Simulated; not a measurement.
**F3HOTi: molecular dynamics**

The plan is to follow the molecule's vibrations and see whether its bonds hold. The start is relaxed first. Runs: 250 steps of 0.25 fs at constant energy, with velocities drawn for 500 K; 250 steps of 0.5 fs under a Langevin thermostat at 2000 K.

Program: an electronic-structure code. Level of theory: RKS PBE-D4/def2-SVP. These are calculated values, not measurements.

## 1. The structure to begin with

Bond lengths: Ti1–O2 1.920 Å, O2–H3 1.010 Å, Ti1–F4 1.830 Å, Ti1–F5 1.829 Å, Ti1–F6 1.829 Å. Angles: Ti1–O2–H3 109.5°, O2–Ti1–F4 109.4°, O2–Ti1–F5 109.5°, O2–Ti1–F6 109.5°, F4–Ti1–F5 109.5°, F4–Ti1–F6 109.5°, F5–Ti1–F6 109.5°.

Coordinates:

```xyz
6

Ti    0.0000    0.0000    0.0000
O     0.0000    0.0000    1.9200
H    -0.9095   -0.2814    2.2571
F     1.7257    0.0000   -0.6094
F    -0.8619    1.4933   -0.6094
F    -0.8619   -1.4933   -0.6094
```

## 2. Relaxing the start

Input file input.yaml:

```yaml
crystal:
  periodic: [false, false, false]
  atoms:
    - { symbol: Ti, position_ang: [0.0, 0.0, 0.0] }
    - { symbol: O, position_ang: [0.0, 0.0, 1.92] }
    - { symbol: H, position_ang: [-0.9095, -0.2814, 2.2571] }
    - { symbol: F, position_ang: [1.7257, 0.0, -0.6094] }
    - { symbol: F, position_ang: [-0.8619, 1.4933, -0.6094] }
    - { symbol: F, position_ang: [-0.8619, -1.4933, -0.6094] }
basis:
  gaussian: { orbitals: def2-SVP }
hamiltonian:
  xc: pbe
  dispersion: d4
relax:
  f_tol: 0.02
  max_steps: 40
```

Launch:

```sh
$ dft run input.yaml --threads 2 --pin off --max-ram 3072MiB --backend cpu --events-out ev --progress --plain --runs-dir out
```

Standard output, shortened:

```text
Warning: RAYON_NUM_THREADS=2 ignored (pool sized by the plan → 2); use --threads N
[...]
Functional definition: PBE
[...]
1025 factors; their error is unknown
[...]
mean field -33309.93789513 eV, -1224.1176393592 hartree, gradient 3.5e-5 eV, S^2 0.000000; 0 other end points of the search recorded, 0 dependent functions left out
[...]
reference -33309.93799262 eV, -1224.1176429418 hartree; 29, 29 occupied and 63, 63 virtual orbitals, 1025 factors
relax step   1: F+E_penalty+E_count = -33310.03611380 eV  Δ(F+E_penalty+E_count) = +0.000e0 eV  max|allowed force component| = 2.356e0 eV/Å  Δτ_max = 0.0000 Å  (30 SCF iters, accepted)
[...]
relax step   3: F+E_penalty+E_count = -33310.54249444 eV  Δ(F+E_penalty+E_count) = -6.143e-2 eV  max|allowed force component| = 2.924e-1 eV/Å  Δτ_max = 0.0470 Å  (32 SCF iters, accepted)
[...]
relax step   5: F+E_penalty+E_count = -33310.56654582 eV  Δ(F+E_penalty+E_count) = -9.693e-3 eV  max|allowed force component| = 2.939e-1 eV/Å  Δτ_max = 0.0682 Å  (30 SCF iters, accepted)
[...]
relax step   7: F+E_penalty+E_count = -33310.57439777 eV  Δ(F+E_penalty+E_count) = -7.852e-3 eV  max|allowed force component| = 7.117e-2 eV/Å  Δτ_max = 0.0974 Å  (30 SCF iters, accepted)
[...]
relax step   9: F+E_penalty+E_count = -33310.57527847 eV  Δ(F+E_penalty+E_count) = -1.377e-4 eV  max|allowed force component| = 2.910e-2 eV/Å  Δτ_max = 0.0086 Å  (28 SCF iters, accepted)
[...]
relax step  10: F+E_penalty+E_count = -33310.57534174 eV  Δ(F+E_penalty+E_count) = -6.327e-5 eV  max|allowed force component| = 3.909e-2 eV/Å  Δτ_max = 0.0138 Å  (29 SCF iters, accepted)
[...]
relax step  11: F+E_penalty+E_count = -33310.57536437 eV  Δ(F+E_penalty+E_count) = -2.263e-5 eV  max|allowed force component| = 1.832e-2 eV/Å  Δτ_max = 0.0038 Å  (31 SCF iters, accepted)
1025 factors; their error is unknown
[...]
mean field -33310.47192029 eV, -1224.1372644217 hartree, gradient 1.0e-5 eV, S^2 0.000000; 1 other end points of the search recorded, 0 dependent functions left out
[...]
reference -33310.47202038 eV, -1224.1372681002 hartree; 29, 29 occupied and 63, 63 virtual orbitals, 1025 factors
Total energy: -33310.57546447 eV, -1224.1410696003 hartree
Atom 0 at    -0.014018    -0.025919    -0.019801 Å, force     0.018317     0.000859     0.003077 eV/Å
Atom 1 at    -0.094380    -0.099006     1.749867 Å, force    -0.009895    -0.001874     0.009199 eV/Å
Atom 2 at    -0.793462    -0.151324     2.424806 Å, force     0.008913     0.001569    -0.009624 eV/Å
Atom 3 at     1.668488     0.012714    -0.509408 Å, force    -0.011572    -0.000407     0.001834 eV/Å
Atom 4 at    -0.852013     1.404516    -0.590775 Å, force    -0.003186     0.005513    -0.001916 eV/Å
Atom 5 at    -0.822216    -1.422380    -0.705790 Å, force    -0.002576    -0.005660    -0.002570 eV/Å
Dipole moment:    -0.250316    -0.027029     0.422222 e Å
```

Wall time 7.5 s (2 threads of AMD EPYC 9R45 (Zen 5), shared host); peak memory 0.16 GiB.

Relaxation path:

```
step  energy from step 1 (eV)  largest force component (eV/Å)
   1                   0.0000                          2.3556
   2                  -0.4450                          0.9392
   3                  -0.5064                          0.2924
   4                  -0.5207                          0.3462
   5                  -0.5304                          0.2939
  6x                  -0.4811                          1.6065
   7                  -0.5383                          0.0712
   8                  -0.5390                          0.0287
   9                  -0.5392                          0.0291
  10                  -0.5392                          0.0391
  11                  -0.5392                          0.0183
```

Step 1 is the start. 1 step was tried and not accepted (marked x).

After: Bond lengths: Ti1–O2 1.773 Å, O2–H3 0.973 Å, Ti1–F4 1.753 Å, Ti1–F5 1.753 Å, Ti1–F6 1.753 Å. Angles: Ti1–O2–H3 136.6°, O2–Ti1–F4 108.9°, O2–Ti1–F5 109.7°, O2–Ti1–F6 109.7°, F4–Ti1–F5 110.5°, F4–Ti1–F6 110.5°, F5–Ti1–F6 107.6°.

## 3. Run 1

250 steps of 0.25 fs at constant energy, with velocities drawn for 500 K, from the relaxed start.

Input file input.yaml:

```yaml
crystal:
  periodic: [false, false, false]
  atoms:
    - { symbol: Ti, position_ang: [-0.014018, -0.025919, -0.019801] }
    - { symbol: O, position_ang: [-0.09438, -0.099006, 1.749867] }
    - { symbol: H, position_ang: [-0.793462, -0.151324, 2.424806] }
    - { symbol: F, position_ang: [1.668488, 0.012714, -0.509408] }
    - { symbol: F, position_ang: [-0.852013, 1.404516, -0.590775] }
    - { symbol: F, position_ang: [-0.822216, -1.42238, -0.70579] }
basis:
  gaussian: { orbitals: def2-SVP }
hamiltonian:
  xc: pbe
  dispersion: d4
md:
  timestep: 0.25
  n_steps: 250
  ensemble: nve
  temperature: 500.0
  initial_velocities: maxwell_boltzmann
  seed: 731279
```

Launch:

```sh
$ dft run input.yaml --threads 2 --pin off --max-ram 3072MiB --backend cpu --events-out ev --progress --plain --runs-dir out
```

Standard output, shortened:

```text
Warning: RAYON_NUM_THREADS=2 ignored (pool sized by the plan → 2); use --threads N
[...]
[... 1 set-up line as earlier in the session ...]
[...]
1025 factors; their error is unknown
[...]
mean field -33310.47191379 eV, -1224.1372641828 hartree, gradient 6.1e-5 eV, S^2 0.000000; 0 other end points of the search recorded, 0 dependent functions left out
[...]
reference -33310.47201392 eV, -1224.1372678626 hartree; 29, 29 occupied and 63, 63 virtual orbitals, 1025 factors
md step     0: t =     0.00 fs  T =   500.0 K  F+E_penalty+E_count = -33310.57535788 eV  E_kin = 0.258520 eV  conserved = -33310.31683788 eV  (28 SCF iters)
[...]
md step    18: t =     4.50 fs  T =   435.3 K  F+E_penalty+E_count = -33310.54175570 eV  E_kin = 0.225051 eV  conserved = -33310.31670466 eV  (29 SCF iters)
[...]
md step    36: t =     9.00 fs  T =   378.5 K  F+E_penalty+E_count = -33310.51250817 eV  E_kin = 0.195677 eV  conserved = -33310.31683082 eV  (32 SCF iters)
[...]
md step    54: t =    13.50 fs  T =   338.8 K  F+E_penalty+E_count = -33310.49180942 eV  E_kin = 0.175152 eV  conserved = -33310.31665712 eV  (32 SCF iters)
[...]
md step    72: t =    18.00 fs  T =   382.1 K  F+E_penalty+E_count = -33310.51438986 eV  E_kin = 0.197547 eV  conserved = -33310.31684243 eV  (31 SCF iters)
md step    73: t =    18.25 fs  T =   367.9 K  F+E_penalty+E_count = -33310.50704355 eV  E_kin = 0.190232 eV  conserved = -33310.31681149 eV  (31 SCF iters)
md step    74: t =    18.50 fs  T =   343.7 K  F+E_penalty+E_count = -33310.49443003 eV  E_kin = 0.177707 eV  conserved = -33310.31672322 eV  (31 SCF iters)
```

## 4. The log goes on: dynamics from the start

Output, continued, shortened:

```text
md step    75: t =    18.75 fs  T =   312.3 K  F+E_penalty+E_count = -33310.47807745 eV  E_kin = 0.161494 eV  conserved = -33310.31658359 eV  (31 SCF iters)
[...]
md step    99: t =    24.75 fs  T =   161.1 K  F+E_penalty+E_count = -33310.39947370 eV  E_kin = 0.083269 eV  conserved = -33310.31620434 eV  (26 SCF iters)
[...]
md step   123: t =    30.75 fs  T =   224.6 K  F+E_penalty+E_count = -33310.43291939 eV  E_kin = 0.116105 eV  conserved = -33310.31681437 eV  (31 SCF iters)
[...]
md step   147: t =    36.75 fs  T =   162.0 K  F+E_penalty+E_count = -33310.40022762 eV  E_kin = 0.083735 eV  conserved = -33310.31649246 eV  (32 SCF iters)
[...]
md step   170: t =    42.50 fs  T =   104.7 K  F+E_penalty+E_count = -33310.37031986 eV  E_kin = 0.054129 eV  conserved = -33310.31619112 eV  (25 SCF iters)
md step   171: t =    42.75 fs  T =   116.7 K  F+E_penalty+E_count = -33310.37656522 eV  E_kin = 0.060339 eV  conserved = -33310.31622610 eV  (25 SCF iters)
```

## 5. More of the same log: dynamics from the start

Output, continued, shortened:

```text
md step   172: t =    43.00 fs  T =   135.0 K  F+E_penalty+E_count = -33310.38606898 eV  E_kin = 0.069789 eV  conserved = -33310.31628039 eV  (31 SCF iters)
[...]
md step   191: t =    47.75 fs  T =   146.0 K  F+E_penalty+E_count = -33310.39206257 eV  E_kin = 0.075504 eV  conserved = -33310.31655897 eV  (32 SCF iters)
[...]
md step   210: t =    52.50 fs  T =   149.1 K  F+E_penalty+E_count = -33310.39353851 eV  E_kin = 0.077113 eV  conserved = -33310.31642578 eV  (31 SCF iters)
[...]
md step   229: t =    57.25 fs  T =   297.0 K  F+E_penalty+E_count = -33310.47035441 eV  E_kin = 0.153559 eV  conserved = -33310.31679525 eV  (32 SCF iters)
[...]
md step   248: t =    62.00 fs  T =   343.5 K  F+E_penalty+E_count = -33310.49422951 eV  E_kin = 0.177594 eV  conserved = -33310.31663588 eV  (32 SCF iters)
md step   249: t =    62.25 fs  T =   363.5 K  F+E_penalty+E_count = -33310.50466655 eV  E_kin = 0.187941 eV  conserved = -33310.31672595 eV  (31 SCF iters)
[...]
md step   250: t =    62.50 fs  T =   375.0 K  F+E_penalty+E_count = -33310.51068239 eV  E_kin = 0.193887 eV  conserved = -33310.31679522 eV  (29 SCF iters)
Total energy: -33310.51078192 eV, -1224.1386925605 hartree
Atom 0 at     0.014650    -0.026152    -0.018228 Å, force    -0.312034    -0.135327     0.246651 eV/Å
Atom 1 at    -0.203685    -0.134124     1.768677 Å, force     0.085142    -0.031030    -0.412970 eV/Å
Atom 2 at    -0.948976    -0.584699     2.221412 Å, force     0.256689     0.161013    -0.112644 eV/Å
Atom 3 at     1.682959     0.068084    -0.591855 Å, force    -0.265735    -0.138702     0.306811 eV/Å
Atom 4 at    -0.804149     1.411505    -0.601283 Å, force    -0.000406    -0.097334     0.042284 eV/Å
Atom 5 at    -0.856481    -1.431584    -0.621846 Å, force     0.236344     0.241381    -0.070132 eV/Å
Dipole moment:    -0.214485    -0.179358     0.325779 e Å
```

Wall time 2.4 min (2 threads of AMD EPYC 9R45 (Zen 5), shared host); peak memory 0.16 GiB.

## 6. The trajectory

One step in 13; energies are changes from step 0:

```
time (fs)  T (K)  potential energy change (meV/atom)  total energy change (meV/atom)
      0.0    500                                 0.0                            0.00
      3.2    420                                 6.9                            0.03
      6.5    239                                22.6                            0.11
      9.8    310                                16.4                            0.03
     13.0    362                                11.9                            0.00
     16.2    249                                21.7                            0.09
     19.5    223                                24.0                            0.12
     22.8    300                                17.3                            0.05
     26.0    259                                20.8                            0.04
     29.2     94                                35.1                            0.11
     32.5     75                                36.7                            0.10
     35.8    241                                22.3                            0.00
     39.0    227                                23.5                            0.02
     42.2    100                                34.6                            0.11
     45.5    183                                27.3                            0.03
     48.8    216                                24.5                            0.01
     52.0     91                                35.3                            0.09
     55.2    123                                32.6                            0.11
     58.5    293                                17.9                            0.04
     61.8    318                                15.8                            0.05
     62.5    375                                10.8                            0.01
```

time (fs), T (K) and a bar:
```
      0.0        500 ##############################
      2.8        360 ####################
      5.5        313 #################
      8.2        356 ####################
     10.8        194 #########
     13.5        339 ###################
     16.2        249 #############
     19.0        278 ###############
     21.8        370 #####################
     24.5        155 ######
     27.2        249 #############
     30.0        180 ########
     32.5         75 
     35.2        222 ###########
     38.0        102 ##
     40.8        210 ##########
     43.5        183 ########
     46.2         82 #
     49.0        209 ##########
     51.8         69 
     54.2        225 ###########
     57.0        268 ##############
     59.8        190 ########
     62.5        375 #####################
```

[end of part 1 of 2]
